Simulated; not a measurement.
**Ta2Ru: a trial structure relaxed**

Aim: relax a trial structure of Ta2Ru and see where it ends.

Computed with an electronic-structure code (DFT PBE, scalar-relativistic, plane waves, PAW, unless a step's input says otherwise).

## 1. The structure to begin with

The structure is cubic, space group Pn-3m (No. 224). The conventional cell has a = 4.684 Å, b = 4.684 Å, c = 4.684 Å, α = 90.00°, β = 90.00°, γ = 90.00°. Ta (site symmetry -3m) is surrounded by 2 Ru at 2.03 Å. Ru (site symmetry -43m) is surrounded by 4 Ta at 2.03 Å.

Structure file:

```
CELL_PARAMETERS angstrom
4.68408 0.00000 0.00000
0.00000 4.68408 0.00000
0.00000 0.00000 4.68408
ATOMIC_POSITIONS crystal
Ta 0.25000 0.25000 0.25000
Ta 0.75000 0.75000 0.25000
Ta 0.25000 0.75000 0.75000
Ta 0.75000 0.25000 0.75000
Ru 0.00000 0.00000 0.00000
Ru 0.50000 0.50000 0.50000
```

Recipe of the guess: species swapped into a database cell of Pb2O (Pn-3m, No. 224), with Ta on the Pb sites and Ru on the O sites. Lengths come from tabulated atomic sizes and are only a guess.

## 2. A first look at the guess

Contents of input.yaml:

```yaml
crystal:
  lattice:
    - [4.68408234, 0.0, 0.0]
    - [0.0, 4.68408234, 0.0]
    - [0.0, 0.0, 4.68408234]
  atoms:
    - { symbol: Ta, position: [0.25, 0.25, 0.25] }
    - { symbol: Ta, position: [0.75, 0.75, 0.25] }
    - { symbol: Ta, position: [0.25, 0.75, 0.75] }
    - { symbol: Ta, position: [0.75, 0.25, 0.75] }
    - { symbol: Ru, position: [0.0, 0.0, 0.0] }
    - { symbol: Ru, position: [0.5, 0.5, 0.5] }
basis:
  ecutwfc: 420
kpoints:
  mp_grid: { grid: [4, 4, 4] }
hamiltonian:
  xc: pbe
scf:
  occupations: { method: gaussian, width: 0.1 }
  lower_state_search: "off"
output:
  forces: true
  stress: true
  eigenvalues: true
```

The run is started by

```
dft run input.yaml --threads 1 --pin off --max-ram 2560MiB --backend cpu --events-out ev --progress --plain --runs-dir out
```

Standard output (excerpt; [...] marks lines left out):

```text
[...]
SCF converged after 7 iterations
Free energy (F): -51461.102652 eV
[...]
E sigma→0 (E₀):  -51461.096167 eV
Entropy (-TS):   -0.012970 eV (-2.162 meV/atom)
Fermi energy:    19.772795 eV
[...]
--- Forces (eV/Å), atoms counted from 1 ---
  atom   1  Ta     0.00000000     0.00000000     0.00000000
  atom   2  Ta     0.00000000    -0.00000000     0.00000000
  atom   3  Ta     0.00000000    -0.00000000     0.00000000
  atom   4  Ta     0.00000000    -0.00000000     0.00000000
  atom   5  Ru     0.00000000     0.00000000     0.00000000
  atom   6  Ru     0.00000000     0.00000000     0.00000000
[...]
--- Stress (GPa, compression-positive) ---
      101.939874       0.000000       0.000000
        0.000000     101.939874       0.000000
        0.000000       0.000000     101.939874
  P = ⅓ Tr σ = 101.9399 GPa (1019.399 kbar)
--- Band table (eV; the first three rows and the last of 10) ---
[...]
```

It took 5 s on 1 thread of Intel Xeon at 2.50GHz (Skylake/Cascade Lake), shared host; peak memory 0.39 GiB.

Read-out: pressure 101.9 GPa, largest force 0.00 eV/Å, gap on this mesh none (metal). A guess like this is first relaxed loosely on the coarse mesh.

## 3. Coarse relaxation

Changes to input.yaml since step 2:

```diff
@@ -25 +25,6 @@
   eigenvalues: true
+relax:
+  adjacent_minimum: "off"
+  f_tol: 0.04
+  max_steps: 70
+  cell: { stress_tol: 0.4 }
```

The run is started by

```
dft run input.yaml --threads 1 --pin off --max-ram 2560MiB --backend cpu --events-out ev --progress --plain --runs-dir out
```

Standard output:

```text
Warning: RAYON_NUM_THREADS=1 ignored (pool sized by the plan → 1); use --threads N
Engine: dft, x86_64-unknown-linux-gnu
Pseudopotentials: kind: paw
Pseudopotential: Ta, paw, valence charge 13, recommended cutoff 420 eV (normal), Ta.paw
Pseudopotential: Ru, paw, valence charge 16, recommended cutoff 420 eV (normal), Ru.paw
Functional definition: PBE
  parameter kappa = 0.804
  parameter beta = 0.06672455060314922
  exchange = pbe_x(kappa = kappa, mu = beta*pi^2/3)
  correlation = pbe_c(beta = beta)
Crystal: 6 atoms, lattice volume = 102.772 Å³
Basis set: ecut = 420 eV, 2007 PW (Γ), exchange–correlation on 64×64×64 points (8 copies of the dense FFT grid, shifted against one another)
Bands: 51, of which v1, the nominal top of the filled ones, is band 42 counted from 1 (41 counted from 0)
Symmetry: 48 space group operations
Space group: Pn-3m (ITA 224), of the structure as read, at distance tolerance 4.7e-5 Å
k-points: 10 of 64
Non-local potential: Ta, projectors of the file, l = 0: 3, l = 1: 2, l = 2: 2, l = 3: 1
Non-local potential: Ru, projectors of the file, l = 0: 3, l = 1: 2, l = 2: 2, l = 3: 1
PAW form: soft (Blöchl's): semilocal exchange-correlation on the pseudo side does not see the compensation charge
PAW one-centre angular grid: Ta, 590 points (default); XC on 64 Gauss nodes
PAW one-centre angular grid: Ru, 590 points (default); XC on 64 Gauss nodes
Initial density: superposition of atomic densities (neutral atoms: chi_scale 0, normalization atom), corrected by the library's trained network
Initial wavefunctions: pseudopotential atomic-orbital guess
Functional: x = pbe(κ = 0.804, μ = 0.2195149727645171), c = pbe(β = 0.06672455060314922)
SCF iter   1: F=—  HF=-51461.163982 eV  |F-HF|=—  |Δ(HF+E_count)|=         —  Δρ=1.96e-2  dr2=3.52e-1  ethr=1.77e-3  ⟨swp⟩=5.2  Hψ=1725  notcnv=0
preconditioner: auto → Resta (q_TF=auto, 2.638 Å⁻¹)  ε∞=15.0  [insulator: Δε(μ)=0.220 eV  Ē_g=5.870 eV  σ=0.100 eV  W_gap=0.52  n_scr=26 (ndim 8)  ℏωp=22.0 eV  f_vac=0.000  D(μ)=2.38/eV (n_scr^D=18)  ε∞_Penn≈15.0]
SCF iter   2: F=—  HF=-51461.140674 eV  |F-HF|=—  |Δ(HF+E_count)|=   2.33e-2  Δρ=1.02e-2  dr2=1.06e-1  ethr=4.20e-4  ⟨swp⟩=1.0  Hψ=590  notcnv=0
SCF iter   3: F=—  HF=-51461.102645 eV  |F-HF|=—  |Δ(HF+E_count)|=   3.80e-2  Δρ=1.16e-3  dr2=1.29e-3  ethr=1.26e-4  ⟨swp⟩=2.0  Hψ=659  notcnv=0  defer=2
SCF iter   4: F=—  HF=-51461.102553 eV  |F-HF|=—  |Δ(HF+E_count)|=   9.24e-5  Δρ=4.72e-4  dr2=1.66e-4  ethr=1.54e-6  ⟨swp⟩=2.1  Hψ=900  notcnv=0  defer=2
SCF iter   5: F=—  HF=-51461.102524 eV  |F-HF|=—  |Δ(HF+E_count)|=   2.94e-5  Δρ=1.39e-4  dr2=1.22e-5  ethr=1.98e-7  ⟨swp⟩=2.1  Hψ=697  notcnv=0  defer=2
SCF iter   6: F=—  HF=-51461.102652 eV  |F-HF|=—  |Δ(HF+E_count)|=   1.28e-4  Δρ=2.38e-5  dr2=6.12e-7  ethr=1.45e-8  ⟨swp⟩=2.7  Hψ=937  notcnv=0  defer=16
SCF iter   7: F=-51461.102652 eV  HF=-51461.102652 eV  |F-HF|=2.27e-8  |Δ(HF+E_count)|=   9.04e-8  Δρ=6.11e-6  dr2=4.16e-8  ethr=1.19e-10  ⟨swp⟩=9.5  Hψ=2183  notcnv=0
SCF 1 converged in 7 iterations: F = -51461.102652 eV  dr2 = 4.16e-8
relax step   1: F+E_penalty+E_count = -51461.10265176 eV  Δ(F+E_penalty+E_count) = +0.000e0 eV  max|allowed force component| = 4.626e-18 eV/Å  Δτ_max = 0.0000 Å  P = +101.940 GPa  Ω = 102.772 Å³  (7 SCF iters, dr2 threshold 1.00e-7 eV, accepted)
Crystal: 6 atoms, lattice volume = 118.547 Å³
Basis set: ecut = 420 eV, 2325 PW (Γ), exchange–correlation on 64×64×64 points (8 copies of the dense FFT grid, shifted against one another)
Initial density: handed on by an earlier stage of this run
Initial wavefunctions: those handed on with the density
iter 1 solved again at ethr=2.64e-4 eV; its pass at ethr=3.10e-3 eV (dr2=2.22e-1 eV) is discarded
SCF iter   1: F=—  HF=-51468.326499 eV  |F-HF|=—  |Δ(HF+E_count)|=         —  Δρ=1.17e-2  dr2=2.22e-1  ethr=2.64e-4  ⟨swp⟩=1.0  Hψ=2742  notcnv=0
preconditioner: auto → Kerker (q_TF=auto, 2.576 Å⁻¹)  [metal: Δε(μ)=0.049 eV  Ē_g=5.131 eV  σ=0.100 eV  W_gap=0.27  n_scr=32 (ndim 8)  ℏωp=20.5 eV  f_vac=0.000  D(μ)=6.08/eV (n_scr^D=56)]
SCF iter   2: F=—  HF=-51468.291607 eV  |F-HF|=—  |Δ(HF+E_count)|=   3.49e-2  Δρ=6.67e-3  dr2=7.63e-2  ethr=2.64e-4  ⟨swp⟩=1.0  Hψ=510  notcnv=0
SCF iter   3: F=—  HF=-51468.270279 eV  |F-HF|=—  |Δ(HF+E_count)|=   2.13e-2  Δρ=9.72e-4  dr2=1.55e-3  ethr=9.08e-5  ⟨swp⟩=2.0  Hψ=690  notcnv=0
SCF iter   4: F=—  HF=-51468.269977 eV  |F-HF|=—  |Δ(HF+E_count)|=   3.01e-4  Δρ=3.20e-4  dr2=1.43e-4  ethr=1.85e-6  ⟨swp⟩=2.0  Hψ=672  notcnv=0
SCF iter   5: F=—  HF=-51468.269422 eV  |F-HF|=—  |Δ(HF+E_count)|=   5.56e-4  Δρ=1.04e-4  dr2=1.38e-5  ethr=1.70e-7  ⟨swp⟩=2.0  Hψ=892  notcnv=0
SCF iter   6: F=—  HF=-51468.269421 eV  |F-HF|=—  |Δ(HF+E_count)|=   8.71e-7  Δρ=2.50e-5  dr2=8.08e-7  ethr=1.64e-8  ⟨swp⟩=2.8  Hψ=753  notcnv=0
SCF iter   7: F=-51468.269421 eV  HF=-51468.269421 eV  |F-HF|=9.31e-10  |Δ(HF+E_count)|=   8.90e-8  Δρ=5.48e-6  dr2=2.94e-8  ethr=7.14e-10  ⟨swp⟩=6.2  Hψ=1887  notcnv=0
SCF 2 converged in 7 iterations: F = -51468.269421 eV  dr2 = 2.94e-8
relax step   2: F+E_penalty+E_count = -51468.26942085 eV  Δ(F+E_penalty+E_count) = -7.167e0 eV  max|allowed force component| = 5.860e-17 eV/Å  Δτ_max = 0.0000 Å  P = +48.828 GPa  Ω = 118.547 Å³  energy of the carried Pulay correction = -1.049e-2 eV  (7 SCF iters, dr2 threshold 6.00e-7 eV, accepted)
Crystal: 6 atoms, lattice volume = 135.859 Å³
Basis set: ecut = 420 eV, 2601 PW (Γ), exchange–correlation on 64×64×64 points (8 copies of the dense FFT grid, shifted against one another)
iter 1 solved again at ethr=2.44e-4 eV; its pass at ethr=3.10e-3 eV (dr2=2.05e-1 eV) is discarded
SCF iter   1: F=—  HF=-51471.675150 eV  |F-HF|=—  |Δ(HF+E_count)|=         —  Δρ=9.87e-3  dr2=2.06e-1  ethr=2.44e-4  ⟨swp⟩=1.0  Hψ=2721  notcnv=0
preconditioner: auto → Kerker (q_TF=auto, 2.518 Å⁻¹)  [metal: Δε(μ)=0.087 eV  Ē_g=4.402 eV  σ=0.100 eV  W_gap=0.45  n_scr=32 (ndim 8)  ℏωp=19.1 eV  f_vac=0.000  D(μ)=7.75/eV (n_scr^D=80)]
SCF iter   2: F=—  HF=-51471.647075 eV  |F-HF|=—  |Δ(HF+E_count)|=   2.81e-2  Δρ=5.19e-3  dr2=5.44e-2  ethr=2.44e-4  ⟨swp⟩=1.1  Hψ=511  notcnv=0
SCF iter   3: F=—  HF=-51471.634257 eV  |F-HF|=—  |Δ(HF+E_count)|=   1.28e-2  Δρ=8.00e-4  dr2=1.55e-3  ethr=6.48e-5  ⟨swp⟩=2.0  Hψ=687  notcnv=0
SCF iter   4: F=—  HF=-51471.633968 eV  |F-HF|=—  |Δ(HF+E_count)|=   2.88e-4  Δρ=2.88e-4  dr2=1.70e-4  ethr=1.85e-6  ⟨swp⟩=2.0  Hψ=649  notcnv=0
SCF iter   5: F=—  HF=-51471.632707 eV  |F-HF|=—  |Δ(HF+E_count)|=   1.26e-3  Δρ=8.61e-5  dr2=1.19e-5  ethr=2.02e-7  ⟨swp⟩=2.2  Hψ=862  notcnv=0
SCF iter   6: F=-51471.632707 eV  HF=-51471.632707 eV  |F-HF|=1.12e-7  |Δ(HF+E_count)|=   4.88e-7  Δρ=1.97e-5  dr2=4.73e-7  ethr=7.14e-10  ⟨swp⟩=4.8  Hψ=2331  notcnv=0
SCF 3 converged in 6 iterations: F = -51471.632707 eV  dr2 = 4.73e-7
relax step   3: F+E_penalty+E_count = -51471.63270731 eV  Δ(F+E_penalty+E_count) = -3.363e0 eV  max|allowed force component| = 6.322e-17 eV/Å  Δτ_max = 0.0000 Å  P = +17.034 GPa  Ω = 135.859 Å³  energy of the carried Pulay correction = -2.043e-2 eV  (6 SCF iters, dr2 threshold 6.00e-7 eV, accepted)
[... 11 lines left out ...]
relax step   4: F+E_penalty+E_count = -51472.36290933 eV  Δ(F+E_penalty+E_count) = -7.302e-1 eV  max|allowed force component| = 5.782e-17 eV/Å  Δτ_max = 0.0000 Å  P = +4.269 GPa  Ω = 147.362 Å³  energy of the carried Pulay correction = -2.628e-2 eV  (6 SCF iters, dr2 threshold 6.00e-7 eV, accepted)
[... 11 lines left out ...]
relax step   5: F+E_penalty+E_count = -51472.42645275 eV  Δ(F+E_penalty+E_count) = -6.354e-2 eV  max|allowed force component| = 5.744e-17 eV/Å  Δτ_max = 0.0000 Å  P = -0.146 GPa  Ω = 152.646 Å³  energy of the carried Pulay correction = -2.880e-2 eV  (6 SCF iters, dr2 threshold 6.00e-7 eV, accepted)
[... 11 lines left out ...]
relax step   6: F+E_penalty+E_count = -51472.55544654 eV  Δ(F+E_penalty+E_count) = -1.290e-1 eV  max|allowed force component| = 5.744e-17 eV/Å  Δτ_max = 0.0000 Å  P = +1.179 GPa  Ω = 152.646 Å³  stress off target by 1.18e0 GPa  SCF on the basis re-selected at this cell (its energy is not comparable with the rows above)  (6 SCF iters)
[... 13 lines left out ...]
relax step   7: F+E_penalty+E_count = -51472.56134121 eV  Δ(F+E_penalty+E_count) = -5.895e-3 eV  max|allowed force component| = 5.628e-17 eV/Å  Δτ_max = 0.0000 Å  P = +0.125 GPa  Ω = 154.212 Å³  energy of the carried Pulay correction = -4.283e-4 eV  (6 SCF iters, dr2 threshold 6.00e-7 eV, accepted)
iter 1 solved again at ethr=2.56e-7 eV; its pass at ethr=3.10e-3 eV (dr2=2.15e-4 eV) is discarded
SCF iter   1: F=—  HF=-51472.561633 eV  |F-HF|=—  |Δ(HF+E_count)|=         —  Δρ=7.44e-5  dr2=2.46e-7  ethr=2.56e-7  ⟨swp⟩=3.2  Hψ=3152  notcnv=0
preconditioner: auto → Kerker (q_TF=auto, 2.466 Å⁻¹)  [metal: Δε(μ)=0.029 eV  Ē_g=3.740 eV  σ=0.100 eV  W_gap=0.16  n_scr=32 (ndim 8)  ℏωp=17.9 eV  f_vac=0.000  D(μ)=11.15/eV (n_scr^D=122)]
SCF iter   2: F=—  HF=-51472.561665 eV  |F-HF|=—  |Δ(HF+E_count)|=   3.23e-5  Δρ=3.78e-5  dr2=6.47e-8  ethr=2.93e-10  ⟨swp⟩=2.7  Hψ=886  notcnv=0
SCF iter   3: F=—  HF=-51472.561678 eV  |F-HF|=—  |Δ(HF+E_count)|=   1.32e-5  Δρ=3.86e-6  dr2=4.48e-9  ethr=7.70e-11  ⟨swp⟩=2.0  Hψ=533  notcnv=0
iter 4 did not close the SCF: its close was put off for the readings that it lacked (scf_convergence_deferred on its scf_iter line)
SCF iter   4: F=-51472.561678 eV  HF=-51472.561678 eV  |F-HF|=2.18e-10  |Δ(HF+E_count)|=   1.20e-7  Δρ=4.95e-7  dr2=4.51e-10  ethr=5.33e-12  ⟨swp⟩=2.0  Hψ=579  notcnv=0
iter 5 did not close the SCF: its close was put off for the readings that it lacked (scf_convergence_deferred on its scf_iter line)
SCF iter   5: F=-51472.561678 eV  HF=-51472.561678 eV  |F-HF|=2.18e-11  |Δ(HF+E_count)|=  3.57e-10  Δρ=2.04e-7  dr2=7.62e-11  ethr=1.00e-12  ⟨swp⟩=2.0  Hψ=661  notcnv=0
SCF iter   6: F=-51472.561678 eV  HF=-51472.561678 eV  |F-HF|=7.28e-12  |Δ(HF+E_count)|=  1.46e-11  Δρ=1.26e-7  dr2=2.89e-11  ethr=1.00e-12  ⟨swp⟩=2.7  Hψ=1501  notcnv=0
SCF 8 converged in 6 iterations: F = -51472.561678 eV  dr2 = 2.89e-11
relax step   8: F+E_penalty+E_count = -51472.56167845 eV  Δ(F+E_penalty+E_count) = -3.372e-4 eV  max|allowed force component| = 5.397e-17 eV/Å  Δτ_max = 0.0000 Å  P = +0.123 GPa  Ω = 154.212 Å³  stress off target by 1.23e-1 GPa  SCF on the basis re-selected at this cell (its energy is not comparable with the rows above)  (6 SCF iters)
basis re-selected at this cell: Δ(F+E_penalty+E_count) = -3.372e-4 eV, ΔP = -0.002 GPa vs the last step (what re-selecting the basis moved, of the pressure what is left beyond the Pulay correction that the steps carried, after the strain that the cell walked since its last selection, with what the two solves' SCF thresholds leave and, on support functions, any second-order correction that the steps lacked; it is no measure of the basis error at this ecutwfc). This SCF's stress stands 1.23e-1 GPa from its target on what of the cell is left free (relax.cell.stress_tol is 4.00e-1 GPa) and its largest allowed force component is 5.40e-17 eV/Å (relax.f_tol is 4.00e-2 eV/Å): within both
SCF converged after 6 iterations
Free energy (F): -51472.561678 eV
Harris-Foulkes:  -51472.561678 eV  (|F-HF|=7.28e-12)
Internal energy: -51472.505905 eV  (E = F + TS)
E sigma→0 (E₀):  -51472.533792 eV
Entropy (-TS):   -0.055773 eV (-9.296 meV/atom)
Fermi energy:    12.060282 eV
--- Per-component energies (eV) ---
  E_band       = -1286.025408
  E_kinetic    = 2485.902347
  E_local      = -8452.257202  (includes V_loc(G=0)·N_el)
  E_nonlocal   = 753.918290
  E_hartree    = 3051.164886
  E_xc         = -1242.200801
  E_vxc        = -1277.513349  (∫ρ·V_xc dr)
  E_paw        = -40510.333716  (= ΣΔE_a)
  E_vpaw       = -898.405245  (= ΣTr[D̂ρ^β])
  E_aug_tail   = 0.000308  (compensation charges beyond the density's cutoff)
  E_ewald      = -7558.700017
  E_smearing   = -0.055773  (= −TS)
  E_closure    = 0.000000  (closes the sum)
  Σ components = -51472.561678   (vs F -51472.561678, Δ=0.00e0)
--- Forces (eV/Å), atoms counted from 1 ---
  atom   1  Ta     0.00000000    -0.00000000     0.00000000
  atom   2  Ta    -0.00000000    -0.00000000    -0.00000000
  atom   3  Ta    -0.00000000    -0.00000000     0.00000000
  atom   4  Ta    -0.00000000    -0.00000000    -0.00000000
  atom   5  Ru    -0.00000000    -0.00000000     0.00000000
  atom   6  Ru     0.00000000     0.00000000    -0.00000000
  max |Σ_I F_I| component: 9.25e-18 eV/Å
--- Stress (GPa, compression-positive) ---
        0.122608      -0.000000       0.000000
       -0.000000       0.122608       0.000000
       -0.000000       0.000000       0.122608
  P = ⅓ Tr σ = 0.1226 GPa (1.226 kbar)
--- Band table (eV; the first three rows and the last of 10) ---
  k-point 0: bands = ["-60.6738", "-60.6567", "-56.6827", "-56.6827", "-56.6827", "-56.6607", "-30.9487", "-30.9487", "-30.9487", "-30.8194", "-30.8194", "-30.8194", "-23.2734", "-23.1640", "-23.1640", "-23.1193", "-23.1193", "-23.1193", "-23.1180", "-23.1180", "-23.1180", "-23.0401", "-23.0401", "-23.0401", "5.8478", "7.3941", "7.3941", "7.3941", "7.5471", "7.5471", "9.1337", "9.1337", "9.9959", "9.9959", "9.9959", "10.2248", "10.2248", "10.2248", "10.3219", "11.8586", "11.8586", "12.2657", "12.2657", "12.2657", "12.3911", "13.5039", "13.5039", "13.5039", "14.2554", "14.2554", "14.3165"]
  k-point 1: bands = ["-60.6713", "-60.6593", "-56.6827", "-56.6827", "-56.6795", "-56.6640", "-30.9483", "-30.9483", "-30.9302", "-30.8387", "-30.8199", "-30.8199", "-23.2425", "-23.1574", "-23.1538", "-23.1303", "-23.1258", "-23.1190", "-23.1190", "-23.1113", "-23.1113", "-23.0686", "-23.0471", "-23.0471", "6.2631", "7.5733", "7.5991", "7.5991", "7.7179", "7.7327", "8.8047", "8.9225", "9.1341", "9.1446", "9.1446", "9.2711", "11.2281", "11.2281", "11.2603", "11.8289", "11.8552", "12.0117", "12.4242", "12.4242", "13.0401", "13.1073", "13.1985", "13.2474", "13.2474", "13.8547", "13.8547"]
  k-point 2: bands = ["-60.6653", "-60.6653", "-56.6827", "-56.6827", "-56.6717", "-56.6717", "-30.9478", "-30.9478", "-30.8849", "-30.8849", "-30.8205", "-30.8205", "-23.1745", "-23.1745", "-23.1417", "-23.1417", "-23.1230", "-23.1230", "-23.1191", "-23.1191", "-23.1021", "-23.1021", "-23.0561", "-23.0561", "7.4025", "7.4025", "7.9536", "7.9536", "7.9970", "7.9970", "8.1916", "8.1916", "8.5699", "8.5699", "8.7154", "8.7154", "11.4739", "11.4739", "12.1072", "12.1072", "12.4693", "12.4693", "12.5004", "12.5004", "12.5660", "12.5660", "12.8694", "12.8694", "13.2136", "13.2136", "14.0113"]
  k-point 9: bands = ["-60.6738", "-60.6568", "-56.6835", "-56.6835", "-56.6835", "-56.6585", "-30.9493", "-30.9493", "-30.9493", "-30.8191", "-30.8191", "-30.8191", "-23.2766", "-23.1589", "-23.1589", "-23.1589", "-23.1088", "-23.1088", "-23.1031", "-23.1031", "-23.1031", "-23.0515", "-23.0515", "-23.0515", "7.6933", "7.6933", "7.6933", "7.6970", "7.6970", "8.2375", "9.0738", "9.0738", "9.0738", "9.5465", "9.5465", "9.5465", "9.7411", "9.7411", "11.0737", "11.8740", "11.8740", "11.8740", "12.0773", "12.0773", "12.0773", "12.3334", "12.3334", "12.3334", "13.5900", "13.5900", "13.5900"]
--- Relaxed structure (6 steps of the walk, 6 accepted, 2 SCFs on fresh bases) ---
  F+E_penalty+E_count = -51472.56167845 eV   max|allowed force component| = 5.397e-17 eV/Å   (the final SCF, on the basis selected at the relaxed cell)
  cell:  # Å, volume = 154.2120 Å³
    - [5.36256632270968, 6.419766481290787e-33, 8.024708101613482e-33]
    - [4.365441207277734e-33, 5.36256632270968, 2.0543252740130515e-33]
    - [1.0079033375626532e-32, 2.0543252740130515e-33, 5.36256632270968]
  atoms:
    - { symbol: Ta, position: [0.24999999999999997, 0.24999999999999997, 0.24999999999999997] }
    - { symbol: Ta, position: [0.75, 0.75, 0.24999999999999997] }
    - { symbol: Ta, position: [0.24999999999999997, 0.75, 0.75] }
    - { symbol: Ta, position: [0.75, 0.24999999999999997, 0.75] }
    - { symbol: Ru, position: [6.441180893311409e-35, -3.7595081581760847e-34, 3.6191071450418785e-35] }
    - { symbol: Ru, position: [0.49999999999999994, 0.49999999999999994, 0.49999999999999994] }
```

Wall time 64 s (1 thread of Intel Xeon at 2.50GHz (Skylake/Cascade Lake), shared host); peak memory 0.45 GiB.

The steps of the relaxation:

```csv
step,E - E(step 1) (eV/cell),largest force component (eV/Å),pressure (GPa),volume (Å³)
1,0.0000,0.0000,101.94,102.77
2,-7.1668,0.0000,48.83,118.55
3,-10.5301,0.0000,17.03,135.86
4,-11.2603,0.0000,4.27,147.36
5,-11.3238,0.0000,-0.15,152.65
6,-11.4528,0.0000,1.18,152.65
7,-11.4587,0.0000,0.12,154.21
8,-11.4590,0.0000,0.12,154.21
```

Step 1 is the start. Steps 6, 8 each repeat the geometry before them on a plane-wave basis chosen anew, so the energy can jump there without any move.

|  | before | after | change |
| --- | --- | --- | --- |
| a (Å) | 4.684 | 5.363 | +14.5 % |
| b (Å) | 4.684 | 5.363 | +14.5 % |
| c (Å) | 4.684 | 5.363 | +14.5 % |
| volume (Å³/atom) | 17.13 | 25.70 | +50.1 % |
| shortest distance (Å) | 2.028 | 2.322 | +14.5 % |
| space group (0.01 Å) | Pn-3m | Pn-3m | same |

The run keeps the 48 symmetry operations of the start, so it could not have lowered the symmetry.

## 4. Spin check on a coarse mesh

Contents of input.yaml:

```yaml
crystal:
  lattice:
    - [5.3625663227, 0.0, 0.0]
    - [0.0, 5.3625663227, 0.0]
    - [0.0, 0.0, 5.3625663227]
  atoms:
    - { symbol: Ta, position: [0.25, 0.25, 0.25] }
    - { symbol: Ta, position: [0.75, 0.75, 0.25] }
    - { symbol: Ta, position: [0.25, 0.75, 0.75] }
    - { symbol: Ta, position: [0.75, 0.25, 0.75] }
    - { symbol: Ru, position: [0.0, 0.0, 0.0], spin: 1.0 }
    - { symbol: Ru, position: [0.5, 0.5, 0.5], spin: 1.0 }
basis:
  ecutwfc: 420
kpoints:
  mp_grid: { grid: [4, 4, 4] }
hamiltonian:
  xc: pbe
scf:
  occupations: { method: gaussian, width: 0.1 }
  lower_state_search: "off"
output:
  forces: true
  stress: true
  eigenvalues: true
  populations: true
magnetization:
  spin_polarized: true
```

The run is started by

```
dft run input.yaml --threads 1 --pin off --max-ram 2560MiB --backend cpu --events-out ev --progress --plain --runs-dir out
```

Standard output (excerpt; [...] marks lines left out):

```text
[...]
SCF converged after 17 iterations
Magnetization: 0.0000 μB (42.0000 up, 42.0000 down)
Absolute magnetization: 0.0000 μB (∫|ρ↑−ρ↓|, with the PAW one-centre terms)
Spin contamination: 0.0000 ħ² per cell (⟨S²⟩ above its minimum at these occupations)
[...]
        0.000000       0.122610       0.000000
        0.000000       0.000000       0.122610
  P = ⅓ Tr σ = 0.1226 GPa (1.226 kbar)
--- Band table (eV; the first three rows and the last of 20) ---
[...]
--- Löwdin populations: 6 sites ---
  site symbol       q [e]    m [muB]
     0     Ta     12.7225     0.0000
     1     Ta     12.7225     0.0000
     2     Ta     12.7225     0.0000
     3     Ta     12.7225     0.0000
     4     Ru     16.2254    -0.0000
     5     Ru     16.2254    -0.0000
  spilling = 0.007846 (of n_electrons = 84.000000)
```

Wall time 38 s (1 thread of Intel Xeon at 2.50GHz (Skylake/Cascade Lake), shared host); peak memory 0.49 GiB.

Per atom:

```csv
atom,Löwdin electrons
Ta1,12.72
Ta2,12.72
Ta3,12.72
Ta4,12.72
Ru5,16.23
Ru6,16.23
```

The Löwdin counts miss 0.66 of the 84 electrons, which the atomic orbitals do not span, so they are no charges.

The same cell is solved with trial moments on Ru. The largest site moment that stays is 0.00 μB and the cell's total 0.00 μB. The workflow keeps spin only above 0.25 μB on a site, so the next run goes without spin.

(Part 1 of 2 ends here.)
